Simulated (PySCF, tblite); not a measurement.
**C4H6BF3Si: geometry, infrared bands and NMR shifts**

Aim: predict the infrared bands and NMR shifts of C4H6BF3Si (`FC[SiH2]CC#CB(F)F`).

Programs: tblite 0.8.0 and PySCF 2.14.0, with density-fitted response routines of our own. Each step states its level of theory. These are calculated values for one molecule in the gas phase, unless marked as measured. Atoms are numbered from 0 throughout.

### Step 1. Starting geometry

15 atoms, charge 0, multiplicity 1; geometry from: force field or distance geometry start.

Bonds of the start (Å): F0–C1 1.39, C1–Si2 1.88, Si2–C3 1.83, C3–C4 1.46, C4–C5 1.21, C5–B6 1.56, B6–F7 1.45, B6–F8 1.44, C1–H9 1.09, C1–H10 1.12, Si2–H11 1.48, Si2–H12 1.50, C3–H13 1.10, C3–H14 1.13.

### Step 2. Optimising the geometry with GFN2-xTB

Job settings and geometry (Å):

```
{"job": {"kind": "relax", "xc": "GFN2-xTB", "basis": "xTB"}, "charge": 0, "multiplicity": 1}
F     -2.593400     1.846000     0.601100
C     -1.989800     1.187100    -0.462800
Si    -1.555400    -0.517400     0.214200
C     -0.214100    -1.365500    -0.703100
C      1.056800    -0.695800    -0.417900
C      2.115100    -0.147900    -0.214800
B      3.489300     0.543800     0.042200
F      4.742100    -0.148300    -0.162000
F      3.539700     1.975000    -0.051900
H     -1.122800     1.781900    -0.731700
H     -2.770500     1.101800    -1.261200
H     -1.346700    -0.446700     1.682500
H     -2.805800    -1.313400     0.003400
H     -0.386200    -1.380600    -1.785300
H     -0.162600    -2.411900    -0.280300
```

Run with:

```console
$ OMP_NUM_THREADS=1 python probes_run.py task.json out
```

This one command runs all jobs of the session in turn.

**Question.** This job is followed by: GFN2-xTB harmonic vibrations, gas phase; GIAO PBE0/pcSseg-1 NMR shielding, non-relativistic, gas phase. Predict these results of the whole session: strongest single infrared mode (GFN2-xTB); zero-point energy (GFN2-xTB); ¹³C shifts against TMS (PBE0/pcSseg-1); ¹H shifts against TMS (PBE0/pcSseg-1, means over atoms taken as alike); ¹⁹F shifts against CFCl3 (PBE0/pcSseg-1, means over atoms taken as alike); ²⁹Si shifts against TMS (PBE0/pcSseg-1); ¹¹B shifts against BF3·OEt2 (PBE0/pcSseg-1).

The runs gave:

| quantity | value |
| --- | --- |
| strongest single infrared mode (GFN2-xTB) | 2306 cm⁻¹, 510 km/mol |
| zero-point energy (GFN2-xTB) | 57.0 kcal/mol |
| ¹³C shifts against TMS (PBE0/pcSseg-1) | 114.0, 80.6, 77.1, 2.3 ppm |
| ¹H shifts against TMS (PBE0/pcSseg-1, means over atoms taken as alike) | 5.22, 4.42, 1.90 ppm |
| ¹⁹F shifts against CFCl3 (PBE0/pcSseg-1, means over atoms taken as alike) | -74.3, -306.2 ppm |
| ²⁹Si shifts against TMS (PBE0/pcSseg-1) | -45.4 ppm |
| ¹¹B shifts against BF3·OEt2 (PBE0/pcSseg-1) | 15.4 ppm |

Relaxing lowered the energy by 0.943 eV in 125 steps; the close pair that moved most is B6–F7, from 1.446 to 1.321 Å. No mode is imaginary among the 39: a minimum at this level. The strongest single mode, at 2306 cm⁻¹, moves mainly C4 and C5. Unscaled tight-binding wavenumbers are off by several per cent, some by more. Its intensities can rank the bands wrongly. H9, H10 (mean) (hydrogen on an sp3 CH2 bonded to F and Si) lies farthest downfield among hydrogen, at 5.22 ppm; its carbon carries F, which withdraws density.

Wall times with 15 atoms in the input: PBE0/pcSseg-1 NMR shielding in PySCF, 37 s, on one thread of Arm Neoverse V1. The hosts were shared with other jobs.
